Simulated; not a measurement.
# Si3Ag: a closer look at a trial structure

This session takes a relaxed cell of Si3Ag and sets out to compute bands, density of states and charges.

Program: an electronic-structure code. Level of theory: DFT PBE, scalar-relativistic, plane waves, PAW. These are calculated values, not measurements.

1 further run of the same task is left out (set aside as unsound or not needed).

## (1) The starting structure

The structure is cubic, space group Im-3m (No. 229). Conventional cell: a = 5.149 Å, b = 5.149 Å, c = 5.149 Å, α = 90.00°, β = 90.00°, γ = 90.00°. Around Si (site symmetry 4/mmm) lie 4 Si at 2.57 Å and 2 Ag at 2.57 Å. Around Ag (site symmetry m-3m) lie 6 Si at 2.57 Å.

As a file:

```cif
data_structure
_symmetry_space_group_name_H-M 'Im-3m'
_symmetry_Int_Tables_number 229
_cell_length_a 5.1486
_cell_length_b 5.1486
_cell_length_c 5.1486
_cell_angle_alpha 90.000
_cell_angle_beta 90.000
_cell_angle_gamma 90.000
_cell_volume 136.48
loop_
_atom_site_label
_atom_site_type_symbol
_atom_site_symmetry_multiplicity
_atom_site_Wyckoff_symbol
_atom_site_fract_x
_atom_site_fract_y
_atom_site_fract_z
_atom_site_occupancy
Si1 Si 6 b 0.50000 0.00000 0.00000 1
Ag1 Ag 2 a 0.00000 0.00000 0.00000 1
```

The cell was relaxed beforehand at this level, from a generated guess; it is a trial structure. At a tolerance of 0.05 Å it has space group Im-3m (No. 229); it has 17.06 Å³/atom, an uncorrected energy of +0.41 eV/atom over the elements.

## (2) Bands, states and charges

Input file input.yaml:

```yaml
crystal:
  lattice:
    - [-2.574297346, 2.574297346, 2.574297346]
    - [2.574297346, -2.574297346, 2.574297346]
    - [2.574297346, 2.574297346, -2.574297346]
  atoms:
    - { symbol: Si, position: [0.0, 0.5, 0.5] }
    - { symbol: Si, position: [0.5, 0.0, 0.5] }
    - { symbol: Si, position: [0.5, 0.5, 0.0] }
    - { symbol: Ag, position: [0.0, 0.0, 0.0] }
basis:
  ecutwfc: 420
kpoints:
  mp_grid: { grid: [12, 12, 12] }
  band_path:
    path:
      - [[0.0, 0.0, 0.0], [0.5, -0.5, 0.5], [0.0, 0.0, 0.5], [0.0, 0.0, 0.0], [0.25, 0.25, 0.25], [0.5, -0.5, 0.5]]
      - [[0.25, 0.25, 0.25], [0.0, 0.0, 0.5]]
    npoints: 14
hamiltonian:
  xc: pbe
scf:
  occupations: { method: gaussian, width: 0.1 }
  n_extra_bands: 10
output:
  forces: true
  stress: true
  eigenvalues: true
  populations: true
  dos: { projected: true, de: 0.02, nscf_kmesh: { grid: [15, 15, 15] } }
  bader: true
  write_density: true
  write_potential: true
  elf: true
  volumetric_format: npy
```

Run with:

```console
dft run input.yaml --threads 1 --pin off --max-ram 2560MiB --backend cpu --events-out ev --progress --plain --runs-dir out
```

Output:

```text
Warning: RAYON_NUM_THREADS=1 ignored (pool sized by the plan → 1); use --threads N
scf.n_extra_bands = 10 over 16 filled bands (N_el = 31.0): the run solves 26 bands
Engine: dft, aarch64-unknown-linux-gnu
Pseudopotentials: kind: paw
Pseudopotential: Si, paw, valence charge 4, recommended cutoff 420 eV (normal), Si.paw
Pseudopotential: Ag, paw, valence charge 19, recommended cutoff 420 eV (normal), Ag.paw
Functional definition: PBE
  parameter kappa = 0.804
  parameter beta = 0.06672455060314922
  exchange = pbe_x(kappa = kappa, mu = beta*pi^2/3)
  correlation = pbe_c(beta = beta)
Crystal: 4 atoms, lattice volume = 68.240 Å³
Basis set: ecut = 420 eV, 1409 PW (Γ), exchange–correlation on 60×60×60 points (8 copies of the dense FFT grid, shifted against one another)
Bands: 26, of which v1, the nominal top of the filled ones, is band 16 counted from 1 (15 counted from 0)
Symmetry: 48 space group operations
Space group: Im-3m (ITA 229), of the structure as read, at distance tolerance 4.1e-5 Å
k-points: 72 of 1728
Non-local potential: Si, projectors of the file, l = 0: 2, l = 1: 2, l = 2: 2
Non-local potential: Ag, projectors of the file, l = 0: 3, l = 1: 2, l = 2: 2, l = 3: 1
PAW form: soft (Blöchl's): semilocal exchange-correlation on the pseudo side does not see the compensation charge
PAW one-centre angular grid: Si, 110 points (default); XC on 64 Gauss nodes
PAW one-centre angular grid: Ag, 590 points (default); XC on 64 Gauss nodes
Initial density: superposition of atomic densities (neutral atoms: chi_scale 0, normalization atom), corrected by the library's trained network
Initial wavefunctions: pseudopotential atomic-orbital guess
Functional: x = pbe(κ = 0.804, μ = 0.2195149727645171), c = pbe(β = 0.06672455060314922)
SCF iter   1: F=—  HF=-9496.349879 eV  |F-HF|=—  |Δ(HF+E_count)|=         —  Δρ=3.82e-3  dr2=1.84e-2  ethr=1.77e-3  ⟨swp⟩=5.6  Hψ=8887  notcnv=0  defer=77
preconditioner: auto → Kerker (q_TF=auto, 2.392 Å⁻¹)  [metal: Δε(μ)=0.015 eV  Ē_g=10.916 eV  σ=0.100 eV  W_gap=0.08  n_scr=12 (ndim 8)  ℏωp=21.6 eV  f_vac=0.000  D(μ)=1.84/eV (n_scr^D=12)]
SCF iter   2: F=—  HF=-9496.347446 eV  |F-HF|=—  |Δ(HF+E_count)|=   2.43e-3  Δρ=1.74e-3  dr2=3.53e-3  ethr=5.95e-5  ⟨swp⟩=2.0  Hψ=3037  notcnv=0  defer=104
SCF iter   3: F=—  HF=-9496.346674 eV  |F-HF|=—  |Δ(HF+E_count)|=   7.72e-4  Δρ=7.82e-4  dr2=8.00e-4  ethr=1.14e-5  ⟨swp⟩=1.0  Hψ=1630  notcnv=0  defer=104
SCF iter   4: F=—  HF=-9496.346495 eV  |F-HF|=—  |Δ(HF+E_count)|=   1.79e-4  Δρ=1.93e-4  dr2=2.17e-5  ethr=2.58e-6  ⟨swp⟩=2.5  Hψ=2256  notcnv=0  defer=104
SCF iter   5: F=—  HF=-9496.346443 eV  |F-HF|=—  |Δ(HF+E_count)|=   5.22e-5  Δρ=5.69e-5  dr2=2.54e-6  ethr=7.02e-8  ⟨swp⟩=2.3  Hψ=2530  notcnv=0  defer=104
SCF iter   6: F=-9496.346443 eV  HF=-9496.346443 eV  |F-HF|=1.30e-8  |Δ(HF+E_count)|=   1.61e-7  Δρ=7.69e-6  dr2=5.49e-8  ethr=3.23e-10  ⟨swp⟩=11.4  Hψ=14095  notcnv=0
SCF 1 converged in 6 iterations: F = -9496.346443 eV  dr2 = 5.49e-8
NSCF: frozen V_eff on 86 k-points
NSCF: frozen V_eff on 120 k-points
SCF converged after 6 iterations
Free energy (F): -9496.346443 eV
Harris-Foulkes:  -9496.346443 eV  (|F-HF|=1.30e-8)
Internal energy: -9496.337149 eV  (E = F + TS)
E sigma→0 (E₀):  -9496.341796 eV
Entropy (-TS):   -0.009294 eV (-2.323 meV/atom)
Fermi energy:    10.523328 eV
--- Per-component energies (eV) ---
  E_band       = -316.332954
  E_kinetic    = 645.589298
  E_local      = -3480.277024  (includes V_loc(G=0)·N_el)
  E_nonlocal   = 154.002076
  E_hartree    = 1577.457008
  E_xc         = -351.184056
  E_vxc        = -376.202484  (∫ρ·V_xc dr)
  E_paw        = -5436.761191  (= ΣΔE_a)
  E_vpaw       = -414.349002  (= ΣTr[D̂ρ^β])
  E_aug_tail   = 0.000316  (compensation charges beyond the density's cutoff)
  E_ewald      = -2605.163576
  E_smearing   = -0.009294  (= −TS)
  E_closure    = 0.000000  (closes the sum)
  Σ components = -9496.346443   (vs F -9496.346443, Δ=0.00e0)
--- Forces (eV/Å), atoms counted from 1 ---
  atom   1  Si     0.00000000    -0.00000000     0.00000000
  atom   2  Si     0.00000000     0.00000000     0.00000000
  atom   3  Si     0.00000000     0.00000000     0.00000000
  atom   4  Ag    -0.00000000     0.00000000    -0.00000000
  max |Σ_I F_I| component: 1.58e-30 eV/Å
--- Stress (GPa, compression-positive) ---
        0.013407      -0.000000       0.000000
        0.000000       0.013407       0.000000
       -0.000000       0.000000       0.013407
  P = ⅓ Tr σ = 0.0134 GPa (0.134 kbar)
--- Band table (eV; the first three rows and the last of 72) ---
  k-point 0: bands = ["-82.4634", "-45.9184", "-45.9184", "-45.9184", "-1.5079", "4.0137", "4.0137", "5.0402", "5.0402", "5.0402", "7.7706", "7.7706", "7.7706", "8.6054", "8.6054", "10.0468", "10.0468", "10.0468", "12.7797", "14.2743", "14.2743", "14.2743", "19.3352", "19.3352", "19.3352", "20.5377"]
  k-point 1: bands = ["-82.4634", "-45.9184", "-45.9184", "-45.9184", "-1.4339", "3.9304", "4.0189", "4.9965", "5.0068", "5.0583", "7.3374", "7.5754", "7.7979", "8.5251", "8.9978", "9.7862", "9.9168", "10.5342", "13.1666", "14.4223", "14.4842", "14.6090", "18.2812", "18.7280", "19.4218", "20.9989"]
  k-point 2: bands = ["-82.4634", "-45.9184", "-45.9184", "-45.9184", "-1.2135", "3.6604", "4.0422", "4.8836", "4.9365", "5.1100", "6.6626", "7.0129", "7.8654", "8.7389", "8.9475", "9.5975", "10.0725", "11.5052", "13.7791", "14.8598", "15.0452", "15.6215", "16.8681", "17.7973", "19.6697", "21.5955"]
  k-point 71: bands = ["-82.4634", "-45.9185", "-45.9185", "-45.9185", "1.4144", "1.4144", "5.1283", "5.1283", "5.1283", "5.3177", "5.3177", "5.3177", "5.5097", "6.3083", "6.3083", "12.4181", "12.4181", "12.4181", "17.0882", "17.4097", "17.4097", "17.4097", "20.4404", "20.7419", "20.9551", "20.9551"]
--- Löwdin populations: 4 sites ---
  site symbol       q [e]
     0     Si      4.1482
     1     Si      4.1482
     2     Si      4.1482
     3     Ag     18.3176
  spilling = 0.007665 (of n_electrons = 31.000000)
--- Bader charges: 4 sites ---
  site symbol  charge [e]  shift [e]
     0     Si      0.1068     0.0008
     1     Si      0.1068     0.0008
     2     Si      0.1068     0.0008
     3     Ag     -0.3203     0.0024
  estimated error of the sums over rays = 7.3e-4 e
```

Run time: 39 s. Hardware: 1 thread of Arm Neoverse V2, shared host; peak memory 0.39 GiB.

Per atom:

```tsv
atom	Löwdin electrons	Bader charge (e)	Bader volume (Å³)
Si1	4.15	+0.11	16.6
Si2	4.15	+0.11	16.6
Si3	4.15	+0.11	16.6
Ag4	18.32	-0.32	18.6
```

The Löwdin counts miss 0.24 of the 31 electrons, which the atomic orbitals do not span, so they are no charges.

bands.tsv at the labelled points (eV, zero at the Fermi level; the bands nearest the Fermi level):

| point | band 12 | band 13 | band 14 | band 15 | band 16 | band 17 | band 18 | band 19 |
| --- | --- | --- | --- | --- | --- | --- | --- | --- |
| Γ | -2.75 | -2.75 | -1.92 | -1.92 | -0.48 | -0.48 | -0.48 | 2.26 |
| H | -5.21 | -5.01 | -4.21 | -4.21 | 1.90 | 1.90 | 1.90 | 6.57 |
| N | -5.07 | -2.45 | -2.20 | -1.97 | 0.82 | 1.67 | 1.76 | 4.06 |
| Γ | -2.75 | -2.75 | -1.92 | -1.92 | -0.48 | -0.48 | -0.48 | 2.26 |
| P | -5.02 | -5.02 | 0.91 | 0.91 | 0.91 | 3.79 | 3.79 | 3.79 |
| H | -5.21 | -5.01 | -4.21 | -4.21 | 1.90 | 1.90 | 1.90 | 6.57 |
| P | -5.02 | -5.02 | 0.91 | 0.91 | 0.91 | 3.79 | 3.79 | 3.79 |
| N | -5.07 | -2.45 | -2.20 | -1.97 | 0.82 | 1.67 | 1.76 | 4.06 |

Counts of states by energy window (eV from the Fermi level), total and by projection:

| from | to | total | Si 3s | Si 3p | Ag 4d |
| --- | --- | --- | --- | --- | --- |
| -8 | -7 | 0.88 | 0.34 | 0.29 | 0.23 |
| -7 | -6 | 1.99 | 0.38 | 0.52 | 1.02 |
| -6 | -5 | 6.56 | 0.13 | 0.93 | 5.39 |
| -5 | -4 | 3.23 | 0.60 | 0.53 | 1.99 |
| -4 | -3 | 1.44 | 0.23 | 0.82 | 0.31 |
| -3 | -2 | 1.86 | 0.20 | 1.34 | 0.23 |
| -2 | -1 | 1.72 | 0.21 | 1.27 | 0.12 |
| -1 | 0 | 1.84 | 0.16 | 1.44 | 0.07 |
| 0 | 1 | 1.61 | 0.18 | 1.19 | 0.06 |
| 1 | 2 | 1.73 | 0.25 | 1.20 | 0.06 |
| 2 | 3 | 1.61 | 0.17 | 1.14 | 0.06 |
| 3 | 4 | 1.34 | 0.16 | 0.82 | 0.05 |
| 4 | 5 | 1.58 | 0.16 | 0.69 | 0.04 |
| 5 | 6 | 1.91 | 0.15 | 0.62 | 0.02 |

Below -8 eV lie 11 or so more states.

Axes a, b and c in the maps are those of this run's conventional cell (a, b, c = 5.149, 5.149, 5.149 Å).

Density in a lattice plane of the grid's cell (edges 5.15 and 5.15 Å, at 0.000 of the third edge), which holds Si and Ag.

Values in e/Å³, 12 rows by 12 columns:
```
10.93  5.69  0.90  0.30  0.35  0.33  0.23  0.33  0.35  0.30  0.89  5.69
 1.60  0.90  0.30  0.18  0.23  0.36  0.42  0.36  0.23  0.18  0.30  0.89
 0.39  0.30  0.18  0.14  0.18  0.30  0.37  0.30  0.18  0.14  0.18  0.30
 0.40  0.35  0.23  0.18  0.24  0.36  0.42  0.36  0.24  0.18  0.23  0.35
 0.23  0.33  0.36  0.30  0.36  0.33  0.23  0.33  0.36  0.30  0.36  0.33
 0.06  0.23  0.42  0.37  0.42  0.23  0.06  0.23  0.42  0.37  0.42  0.23
 0.23  0.33  0.36  0.30  0.36  0.33  0.23  0.33  0.36  0.30  0.36  0.33
 0.40  0.35  0.23  0.18  0.24  0.36  0.42  0.36  0.24  0.18  0.23  0.35
 0.39  0.30  0.18  0.14  0.18  0.30  0.37  0.30  0.18  0.14  0.18  0.30
 1.60  0.89  0.30  0.18  0.23  0.36  0.42  0.36  0.23  0.18  0.30  0.90
10.93  5.69  0.89  0.30  0.35  0.33  0.23  0.33  0.35  0.30  0.90  5.69
21.12 10.93  1.60  0.39  0.40  0.23  0.06  0.23  0.40  0.39  1.60 10.93
```
Columns run along the first of these edges and rows up along the second, over one cell in 12 and 12 even steps from the bottom left corner. Atoms in the plane (fractional): Si at (0.50, 0.00), Si at (0.50, 0.50), Si at (0.00, 0.50), Ag at (0.00, 0.00).

ELF in the same plane.

Values, 12 rows by 12 columns:
```
0.66 0.55 0.29 0.38 0.70 0.52 0.41 0.52 0.70 0.38 0.29 0.55
0.34 0.29 0.20 0.27 0.55 0.74 0.79 0.74 0.55 0.27 0.20 0.29
0.41 0.38 0.27 0.22 0.41 0.70 0.81 0.70 0.41 0.22 0.27 0.38
0.75 0.70 0.55 0.41 0.54 0.73 0.79 0.73 0.54 0.41 0.55 0.70
0.42 0.52 0.74 0.70 0.73 0.51 0.41 0.51 0.73 0.70 0.74 0.52
0.66 0.41 0.79 0.81 0.79 0.41 0.66 0.41 0.79 0.81 0.79 0.41
0.42 0.52 0.74 0.70 0.73 0.51 0.41 0.51 0.73 0.70 0.74 0.52
0.75 0.70 0.55 0.41 0.54 0.73 0.79 0.73 0.54 0.41 0.55 0.70
0.41 0.38 0.27 0.22 0.41 0.70 0.81 0.70 0.41 0.22 0.27 0.38
0.34 0.29 0.20 0.27 0.55 0.74 0.79 0.74 0.55 0.27 0.20 0.29
0.66 0.55 0.29 0.38 0.70 0.52 0.41 0.52 0.70 0.38 0.29 0.55
0.87 0.66 0.34 0.41 0.75 0.42 0.66 0.42 0.75 0.41 0.34 0.66
```
Columns run along the first of these edges and rows up along the second, over one cell in 12 and 12 even steps from the bottom left corner. Atoms in the plane (fractional): Si at (0.50, 0.00), Si at (0.50, 0.50), Si at (0.00, 0.50), Ag at (0.00, 0.00).

Both are smooth fields of the valence electrons: close to the nuclei they are not physical.

The highest ELF values outside the cores: 0.83 on the Si–Si line, 1.0 Å from Si; 0.75 in the shell around Si, 0.8 Å from Si.

## (3) The same system, input altered

Input file input.yaml:

```yaml
crystal:
  lattice:
    - [-2.574297346, 2.574297346, 2.574297346]
    - [2.574297346, -2.574297346, 2.574297346]
    - [2.574297346, 2.574297346, -2.574297346]
  atoms:
    - { symbol: Si, position: [0.0, 0.5, 0.5] }
    - { symbol: Si, position: [0.5, 0.0, 0.5] }
    - { symbol: Si, position: [0.5, 0.5, 0.0] }
    - { symbol: Ag, position: [0.0, 0.0, 0.0] }
basis:
  ecutwfc: 420
kpoints:
  mp_grid: { grid: [12, 12, 12] }
hamiltonian:
  xc: pbe
  hubbard: { sites: [{ species: Ag, l: f, u_eff: 30.0 }] }
scf:
  occupations: { method: gaussian, width: 0.1 }
  max_iter: 100
output:
  forces: true
  eigenvalues: true
  stress: true
```

Run with:

```console
dft run input.yaml --threads 1 --pin off --max-ram 2560MiB --backend cpu --events-out ev --progress --plain --runs-dir out
```

Output:

```text
Error: inconsistent input (hamiltonian.hubbard.sites[].l, hamiltonian.hubbard.sites[].shell): the file of Ag doesn't list 4f, and it can't be added: PBE doesn't bind the shell 4f of the free atom, whose level lies at +1.09 eV. Type an atom or ion with it (hamiltonian.pseudopotentials.projection_atoms), take another file or name another shell
```

Wall time 0.12 s (1 thread of Arm Neoverse V2, shared host); peak memory 0.078 GiB.

## (4) Reading the log

The run ended at the input check. It says: «inconsistent input (hamiltonian.hubbard.sites[].l, hamiltonian.hubbard.sites[].shell): the file of Ag doesn't list 4f, and it can't be added: PBE doesn't bind the shell 4f of the free atom, whose level lies at +1.09 eV ...»

In the input, hamiltonian.hubbard.sites is [{species: Ag, l: f, u_eff: 30.0}]. The Hubbard term names a species or shell that the system's potentials don't have.

Fix: delete hamiltonian.hubbard.sites.

## (5) Results

```
                 quantity                 value
                      gap          none (metal)
states at the Fermi level  1.68 per eV per cell
            Bader charges  Si +0.11, Ag -0.32 e
```

It comes out metallic. Of the projected weight within 0.25 eV of the Fermi level, the largest part is Si 3p (81 %). Charge transfer between the atoms is small (Bader charges up to 0.3 e).
